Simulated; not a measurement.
# Be2Rh: a trial structure relaxed, part 3 of 3

Where does Be2Rh go from the start given, Fe2P type (P-62m, No. 189)?

DFT PBE, scalar-relativistic, plane waves, PAW. The steps go on from the part before.

### Step 4. Full relaxation

The input, input.yaml:

```yaml
crystal:
  lattice:
    - [5.4486400737, 0.0, 0.0]
    - [-2.7243200368, 4.7186607199, 0.0]
    - [0.0, 0.0, 3.7620359444]
  atoms:
    - { symbol: Be, position: [0.2288187644, 0.0, 0.0] }
    - { symbol: Be, position: [0.7711812356, 0.7711812356, 0.0] }
    - { symbol: Be, position: [0.0, 0.2288187644, 0.0] }
    - { symbol: Be, position: [0.487408635, 0.0, 0.5] }
    - { symbol: Be, position: [0.512591365, 0.512591365, 0.5] }
    - { symbol: Be, position: [0.0, 0.487408635, 0.5] }
    - { symbol: Rh, position: [0.3333333333, 0.6666666667, 0.0] }
    - { symbol: Rh, position: [0.6666666667, 0.3333333333, 0.0] }
    - { symbol: Rh, position: [0.0, 0.0, 0.5] }
basis:
  ecutwfc: 420
kpoints:
  mp_grid: { grid: [12, 12, 10] }
hamiltonian:
  xc: pbe
scf:
  occupations: { method: gaussian, width: 0.1 }
output:
  forces: true
  stress: true
  eigenvalues: true
relax:
  adjacent_minimum: "off"
  f_tol: 0.01
  max_steps: 80
  cell: { stress_tol: 0.05 }
```

Run with:

```console
> dft run input.yaml --threads 1 --pin off --max-ram 2560MiB --backend cpu --events-out ev --progress --plain --runs-dir out
```

The log of the run:

```text
Warning: RAYON_NUM_THREADS=1 ignored (pool sized by the plan → 1); use --threads N
Engine: dft, x86_64-unknown-linux-gnu
Pseudopotentials: kind: paw
Pseudopotential: Be, paw, valence charge 2, recommended cutoff 420 eV (normal), Be.paw
Pseudopotential: Rh, paw, valence charge 17, recommended cutoff 420 eV (normal), Rh.paw
Functional definition: PBE
  parameter kappa = 0.804
  parameter beta = 0.06672455060314922
  exchange = pbe_x(kappa = kappa, mu = beta*pi^2/3)
  correlation = pbe_c(beta = beta)
Crystal: 9 atoms, lattice volume = 96.723 Å³
Basis set: ecut = 420 eV, 1867 PW (Γ), exchange–correlation on 80×80×54 points (8 copies of the dense FFT grid, shifted against one another)
Bands: 41, of which v1, the nominal top of the filled ones, is band 32 counted from 1 (31 counted from 0)
Symmetry: 12 space group operations
Space group: P-62m (ITA 189), of the structure as read, at distance tolerance 4.6e-5 Å
k-points: 114 of 1440 (time reversal used)
Non-local potential: Be, projectors of the file, l = 0: 2, l = 1: 2, l = 2: 1
Non-local potential: Rh, projectors of the file, l = 0: 3, l = 1: 2, l = 2: 2, l = 3: 1
PAW form: soft (Blöchl's): semilocal exchange-correlation on the pseudo side does not see the compensation charge
PAW one-centre angular grid: Be, 110 points (default); XC on 64 Gauss nodes
PAW one-centre angular grid: Rh, 590 points (default); XC on 64 Gauss nodes
Initial density: superposition of atomic densities (neutral atoms: chi_scale 0, normalization atom), corrected by the library's trained network
Initial wavefunctions: pseudopotential atomic-orbital guess
Functional: x = pbe(κ = 0.804, μ = 0.2195149727645171), c = pbe(β = 0.06672455060314922)
SCF iter   1: F=—  HF=-19767.171624 eV  |F-HF|=—  |Δ(HF+E_count)|=         —  Δρ=4.20e-3  dr2=6.83e-3  ethr=1.77e-3  ⟨swp⟩=8.9  Hψ=23585  notcnv=0  defer=65
preconditioner: auto → Kerker (q_TF=auto, 2.540 Å⁻¹)  [metal: Δε(μ)=0.014 eV  Ē_g=7.120 eV  σ=0.100 eV  W_gap=0.08  n_scr=26 (ndim 8)  ℏωp=23.6 eV  f_vac=0.000  D(μ)=4.27/eV (n_scr^D=32)]
SCF iter   2: F=—  HF=-19767.171420 eV  |F-HF|=—  |Δ(HF+E_count)|=   2.05e-4  Δρ=2.22e-3  dr2=1.82e-3  ethr=1.08e-5  ⟨swp⟩=1.6  Hψ=5835  notcnv=0  defer=83
SCF iter   3: F=—  HF=-19767.171438 eV  |F-HF|=—  |Δ(HF+E_count)|=   1.84e-5  Δρ=3.48e-4  dr2=8.92e-5  ethr=2.89e-6  ⟨swp⟩=2.2  Hψ=6750  notcnv=0  defer=83
SCF iter   4: F=—  HF=-19767.171499 eV  |F-HF|=—  |Δ(HF+E_count)|=   6.07e-5  Δρ=6.93e-5  dr2=4.53e-6  ethr=1.42e-7  ⟨swp⟩=2.2  Hψ=7156  notcnv=0  defer=83
SCF iter   5: F=—  HF=-19767.171498 eV  |F-HF|=—  |Δ(HF+E_count)|=   7.41e-7  Δρ=1.77e-5  dr2=2.09e-7  ethr=7.18e-9  ⟨swp⟩=2.3  Hψ=6599  notcnv=0  defer=83
SCF iter   6: F=-19767.171498 eV  HF=-19767.171498 eV  |F-HF|=2.45e-9  |Δ(HF+E_count)|=   8.62e-9  Δρ=3.73e-6  dr2=1.10e-8  ethr=1.59e-10  ⟨swp⟩=9.0  Hψ=17981  notcnv=0
SCF 1 converged in 6 iterations: F = -19767.171498 eV  dr2 = 1.10e-8
relax step   1: F+E_penalty+E_count = -19767.17149793 eV  Δ(F+E_penalty+E_count) = +0.000e0 eV  max|allowed force component| = 1.048e-2 eV/Å  Δτ_max = 0.0000 Å  P = -0.015 GPa  Ω = 96.723 Å³  (6 SCF iters, dr2 threshold 1.00e-7 eV, accepted)
Crystal: 9 atoms, lattice volume = 96.702 Å³
Basis set: ecut = 420 eV, 1843 PW (Γ), exchange–correlation on 80×80×54 points (8 copies of the dense FFT grid, shifted against one another)
Initial density: handed on by an earlier stage of this run
Initial wavefunctions: those handed on with the density
iter 1 solved again at ethr=1.98e-8 eV; its pass at ethr=3.10e-3 eV (dr2=1.25e-5 eV) is discarded
SCF iter   1: F=—  HF=-19767.171515 eV  |F-HF|=—  |Δ(HF+E_count)|=         —  Δρ=1.10e-4  dr2=1.34e-5  ethr=1.98e-8  ⟨swp⟩=2.1  Hψ=18616  notcnv=0
preconditioner: auto → Kerker (q_TF=auto, 2.540 Å⁻¹)  [metal: Δε(μ)=0.023 eV  Ē_g=7.120 eV  σ=0.100 eV  W_gap=0.13  n_scr=26 (ndim 8)  ℏωp=23.6 eV  f_vac=0.000  D(μ)=4.26/eV (n_scr^D=32)]
SCF iter   2: F=—  HF=-19767.171575 eV  |F-HF|=—  |Δ(HF+E_count)|=   6.06e-5  Δρ=6.77e-5  dr2=5.69e-6  ethr=1.98e-8  ⟨swp⟩=1.0  Hψ=4674  notcnv=0
SCF iter   3: F=—  HF=-19767.171580 eV  |F-HF|=—  |Δ(HF+E_count)|=   4.51e-6  Δρ=8.78e-6  dr2=7.55e-8  ethr=9.03e-9  ⟨swp⟩=2.1  Hψ=6597  notcnv=0
iter 4 did not close the SCF: its close was put off for the readings that it lacked (scf_convergence_deferred on its scf_iter line)
SCF iter   4: F=-19767.171580 eV  HF=-19767.171580 eV  |F-HF|=3.75e-10  |Δ(HF+E_count)|=   2.33e-8  Δρ=2.60e-6  dr2=4.93e-9  ethr=1.20e-10  ⟨swp⟩=2.2  Hψ=7063  notcnv=0
iter 5 did not close the SCF: its close was put off for the readings that it lacked (scf_convergence_deferred on its scf_iter line)
SCF iter   5: F=-19767.171580 eV  HF=-19767.171580 eV  |F-HF|=4.00e-11  |Δ(HF+E_count)|=  7.79e-10  Δρ=5.32e-7  dr2=2.42e-10  ethr=7.82e-12  ⟨swp⟩=2.5  Hψ=7638  notcnv=0
SCF iter   6: F=-19767.171580 eV  HF=-19767.171580 eV  |F-HF|=3.64e-12  |Δ(HF+E_count)|=  1.09e-11  Δρ=1.26e-7  dr2=1.14e-11  ethr=1.00e-12  ⟨swp⟩=2.0  Hψ=11547  notcnv=0
SCF 2 converged in 6 iterations: F = -19767.171580 eV  dr2 = 1.14e-11
relax step   2: F+E_penalty+E_count = -19767.17157987 eV  Δ(F+E_penalty+E_count) = -8.193e-5 eV  max|allowed force component| = 7.921e-3 eV/Å  Δτ_max = 0.0024 Å  P = +0.006 GPa  Ω = 96.702 Å³  energy of the carried Pulay correction = +8.489e-6 eV  (6 SCF iters, dr2 threshold 6.86e-9 eV, accepted)
Initial wavefunctions: pseudopotential atomic-orbital guess (no wavefunctions were taken with the density)
iter 1 solved again at ethr=1.92e-7 eV; its pass at ethr=3.10e-3 eV (dr2=1.21e-4 eV) is discarded
SCF iter   1: F=—  HF=-19767.171502 eV  |F-HF|=—  |Δ(HF+E_count)|=         —  Δρ=1.02e-6  dr2=7.41e-10  ethr=1.92e-7  ⟨swp⟩=3.0  Hψ=33850  notcnv=0
eigensolver tolerance schedule: the retry pair's looser diagonalisation over-reported the residual by 162965.61 of it (diagonalisation noise at an unbounded share of the residual, at the tolerance the schedule requests for it); recorded, not acted on — ethr = c·dr2/N_el stays at c = 1.0e-1
SCF iter   2: F=—  HF=-19767.171570 eV  |F-HF|=—  |Δ(HF+E_count)|=   6.76e-5  Δρ=6.04e-7  dr2=1.91e-10  ethr=1.18e-12  ⟨swp⟩=3.7  Hψ=12367  notcnv=0
iter 3 did not close the SCF: its close was put off for the readings that it lacked (scf_convergence_deferred on its scf_iter line)
SCF iter   3: F=-19767.171570 eV  HF=-19767.171570 eV  |F-HF|=2.18e-11  |Δ(HF+E_count)|=  1.09e-11  Δρ=4.12e-7  dr2=8.03e-11  ethr=1.00e-12  ⟨swp⟩=1.0  Hψ=4674  notcnv=0
iter 4 did not close the SCF: its close was put off for the readings that it lacked (scf_convergence_deferred on its scf_iter line)
SCF iter   4: F=-19767.171570 eV  HF=-19767.171570 eV  |F-HF|=0.00e0  |Δ(HF+E_count)|=  1.46e-11  Δρ=4.45e-8  dr2=1.60e-12  ethr=1.00e-12  ⟨swp⟩=1.0  Hψ=4674  notcnv=0
iter 5 did not close the SCF: its close was put off for the readings that it lacked (scf_convergence_deferred on its scf_iter line)
SCF iter   5: F=-19767.171570 eV  HF=-19767.171570 eV  |F-HF|=7.28e-12  |Δ(HF+E_count)|=  7.28e-12  Δρ=2.26e-8  dr2=5.34e-13  ethr=1.00e-12  ⟨swp⟩=1.0  Hψ=4674  notcnv=0
iter 6 did not close the SCF: its close was put off for the readings that it lacked (scf_convergence_deferred on its scf_iter line)
SCF iter   6: F=-19767.171570 eV  HF=-19767.171570 eV  |F-HF|=3.64e-12  |Δ(HF+E_count)|=  1.09e-11  Δρ=1.07e-8  dr2=8.27e-14  ethr=1.00e-12  ⟨swp⟩=1.0  Hψ=4674  notcnv=0
SCF iter   7: F=-19767.171570 eV  HF=-19767.171570 eV  |F-HF|=7.28e-12  |Δ(HF+E_count)|=  7.28e-12  Δρ=6.25e-9  dr2=2.70e-14  ethr=1.00e-12  ⟨swp⟩=1.0  Hψ=9873  notcnv=0
SCF 3 converged in 7 iterations: F = -19767.171570 eV  dr2 = 2.70e-14
relax step   3: F+E_penalty+E_count = -19767.17156998 eV  Δ(F+E_penalty+E_count) = +9.884e-6 eV  max|allowed force component| = 7.921e-3 eV/Å  Δτ_max = 0.0000 Å  P = +0.006 GPa  Ω = 96.702 Å³  stress off target by 2.48e-2 GPa  SCF on the basis re-selected at this cell (its energy is not comparable with the rows above)  (7 SCF iters)
basis re-selected at this cell: Δ(F+E_penalty+E_count) = +9.884e-6 eV, ΔP = +0.000 GPa vs the last step (what re-selecting the basis moved, of the pressure what is left beyond the Pulay correction that the steps carried, after the strain that the cell walked since its last selection, with what the two solves' SCF thresholds leave and, on support functions, any second-order correction that the steps lacked; it is no measure of the basis error at this ecutwfc). This SCF's stress stands 2.48e-2 GPa from its target on what of the cell is left free (relax.cell.stress_tol is 5.00e-2 GPa) and its largest allowed force component is 7.92e-3 eV/Å (relax.f_tol is 1.00e-2 eV/Å): within both
SCF converged after 7 iterations
Free energy (F): -19767.171570 eV
Harris-Foulkes:  -19767.171570 eV  (|F-HF|=7.28e-12)
Internal energy: -19767.150286 eV  (E = F + TS)
E sigma→0 (E₀):  -19767.160928 eV
Entropy (-TS):   -0.021284 eV (-2.365 meV/atom)
Fermi energy:    12.972364 eV
--- Per-component energies (eV) ---
  E_band       = -614.458572
  E_kinetic    = 1847.856005
  E_local      = -7078.735866  (includes V_loc(G=0)·N_el)
  E_nonlocal   = 1097.012362
  E_hartree    = 2653.780670
  E_xc         = -783.853420
  E_vxc        = -959.925903  (∫ρ·V_xc dr)
  E_paw        = -11121.901412  (= ΣΔE_a)
  E_vpaw       = -828.229116  (= ΣTr[D̂ρ^β])
  E_aug_tail   = 0.002607  (compensation charges beyond the density's cutoff)
  E_ewald      = -6381.311231
  E_smearing   = -0.021284  (= −TS)
  E_closure    = -0.000000  (closes the sum)
  Σ components = -19767.171570   (vs F -19767.171570, Δ=0.00e0)
--- Forces (eV/Å), atoms counted from 1 ---
  atom   1  Be    -0.00522095     0.00000000     0.00000000
  atom   2  Be     0.00261048     0.00452148    -0.00000000
  atom   3  Be     0.00261048    -0.00452148    -0.00000000
  atom   4  Be     0.00792110    -0.00000000    -0.00000000
  atom   5  Be    -0.00396055    -0.00685987    -0.00000000
  atom   6  Be    -0.00396055     0.00685987     0.00000000
  atom   7  Rh     0.00000000    -0.00000000    -0.00000000
  atom   8  Rh    -0.00000000     0.00000000     0.00000000
  atom   9  Rh    -0.00000000    -0.00000000    -0.00000000
  max |Σ_I F_I| component: 3.99e-17 eV/Å
--- Stress (GPa, compression-positive) ---
       -0.003664      -0.000000       0.000000
       -0.000000      -0.003664      -0.000000
        0.000000      -0.000000       0.024797
  P = ⅓ Tr σ = 0.0058 GPa (0.058 kbar)
--- Band table (eV; the first three rows and the last of 114) ---
  k-point 0: bands = ["-65.3254", "-65.1795", "-65.1725", "-33.4677", "-33.1774", "-33.1774", "-33.1675", "-33.1675", "-33.1116", "-33.1116", "-33.1107", "-33.0990", "3.9156", "6.9912", "8.0602", "8.0602", "8.3611", "8.9618", "8.9618", "9.2948", "9.3460", "9.3460", "9.9610", "9.9610", "10.2257", "10.2257", "11.4818", "11.4818", "11.8229", "12.8056", "12.8315", "12.8315", "12.9439", "13.7088", "13.7088", "18.3062", "18.3062", "18.9594", "19.0734", "19.7155", "19.7155"]
  k-point 1: bands = ["-65.3253", "-65.1794", "-65.1724", "-33.4686", "-33.1773", "-33.1773", "-33.1675", "-33.1675", "-33.1116", "-33.1116", "-33.1116", "-33.0999", "4.0195", "7.1173", "8.0658", "8.0658", "8.5064", "8.8004", "8.8004", "9.2399", "9.4786", "9.4786", "9.8837", "9.8837", "10.3351", "10.3351", "11.3899", "11.3899", "11.4991", "12.7930", "12.8873", "12.8873", "13.0411", "13.7195", "13.7195", "18.1070", "18.3570", "18.3570", "19.4356", "19.4356", "19.5459"]
  k-point 2: bands = ["-65.3253", "-65.1794", "-65.1724", "-33.4710", "-33.1770", "-33.1770", "-33.1674", "-33.1674", "-33.1138", "-33.1117", "-33.1117", "-33.1024", "4.3257", "7.4605", "8.0797", "8.0797", "8.5649", "8.5649", "8.9343", "8.9936", "9.6007", "9.6007", "9.7472", "9.7472", "10.5920", "10.5920", "11.0654", "11.2308", "11.2308", "12.7396", "12.9317", "12.9317", "12.9381", "13.7686", "13.7686", "16.9323", "18.3662", "18.3662", "18.7328", "18.9300", "18.9300"]
  k-point 113: bands = ["-65.3251", "-65.1757", "-65.1757", "-33.4776", "-33.1768", "-33.1768", "-33.1718", "-33.1396", "-33.1396", "-33.1135", "-33.1135", "-33.1070", "6.9266", "7.3713", "7.3713", "7.7130", "7.8520", "7.8520", "9.1116", "9.2180", "9.2180", "9.5820", "9.5820", "10.4073", "10.6974", "11.3175", "11.3175", "11.3611", "11.7171", "11.7948", "11.7948", "12.0490", "12.0490", "13.4408", "15.9361", "15.9361", "16.8834", "16.8834", "18.3875", "20.3045", "20.3045"]
--- Relaxed structure (2 steps of the walk, 2 accepted, 1 SCFs on fresh bases) ---
  F+E_penalty+E_count = -19767.17156998 eV   max|allowed force component| = 7.921e-3 eV/Å   (the final SCF, on the basis selected at the relaxed cell)
  cell:  # Å, volume = 96.7020 Å³
    - [5.44801510006359, -2.8864280644251788e-11, -1.0307829945817902e-20]
    - [-2.7240075500067986, 4.718119476870722, 5.153914972861723e-21]
    - [-7.117083573223647e-21, 5.261370684739802e-35, 3.762082830077248]
  atoms:
    - { symbol: Be, position: [0.22877577665925394, -2.4995452540546506e-20, -1.1520432402022687e-21] }
    - { symbol: Be, position: [0.7712242233407463, 0.7712242233407463, 5.760216201064495e-22] }
    - { symbol: Be, position: [1.1619260062462987e-42, 0.22877577665925392, 5.760216200958781e-22] }
    - { symbol: Be, position: [0.48785019530424, 2.7116844463147966e-20, 0.5000000000000001] }
    - { symbol: Be, position: [0.5121498046957602, 0.5121498046957601, 0.5000000000000001] }
    - { symbol: Be, position: [6.531813369205158e-22, 0.48785019530423995, 0.5000000000000001] }
    - { symbol: Rh, position: [0.33333333333333337, 0.6666666666666669, -8.12142151127717e-36] }
    - { symbol: Rh, position: [0.6666666666666669, 0.33333333333333337, -3.6863502841786936e-35] }
    - { symbol: Rh, position: [-1.0211957604391203e-20, -2.0423915208969884e-20, 0.5000000000000001] }
```

It took 62 s on 1 thread of Intel Xeon 6975P-C (Granite Rapids), shared host; peak memory 0.64 GiB.

Relaxation path:

| step | energy from step 1 (eV/cell) | largest force component (eV/Å) | pressure (GPa) | volume (Å³) |
| --- | --- | --- | --- | --- |
| 1 | 0.0000 | 0.0105 | -0.01 | 96.72 |
| 2 | -0.0001 | 0.0079 | 0.01 | 96.70 |
| 3 | -0.0001 | 0.0079 | 0.01 | 96.70 |

Step 1 is the start. Step 3 repeats the geometry before it on a plane-wave basis chosen anew for that cell, so its energy need not be comparable with the rows above.

|  | before | after | change |
| --- | --- | --- | --- |
| a (Å) | 5.449 | 5.448 | 0.0 % |
| b (Å) | 5.449 | 5.448 | 0.0 % |
| c (Å) | 3.762 | 3.762 | 0.0 % |
| volume (Å³/atom) | 10.75 | 10.74 | 0.0 % |
| shortest distance (Å) | 2.158 | 2.158 | 0.0 % |
| space group (0.01 Å) | P-62m | P-62m | same |

Forces and stress were held to the start's 12 operations: a distortion of lower symmetry was not tested.

### Step 5. Results

The summary covers parts 1 to 3. Changes of volume or cell count from the first structure of part 1.

Formation energies count from the elements, computed with the same settings in runs not shown here.

| quantity | value |
| --- | --- |
| cell | a = 5.448 Å, b = 5.448 Å, c = 3.762 Å, α = 90.00°, β = 90.00°, γ = 120.00° |
| space group | P-62m (No. 189) |
| volume | 10.74 Å³/atom |
| gap on the mesh | none (metal) |
| formation energy from the elements | -0.212 eV/atom |

In words: The space group stayed P-62m, and from the first guess the volume went from 8.07 to 10.74 Å³/atom. With -0.21 eV/atom it lies under the elements, which doesn't yet make it stable against other compounds of them.
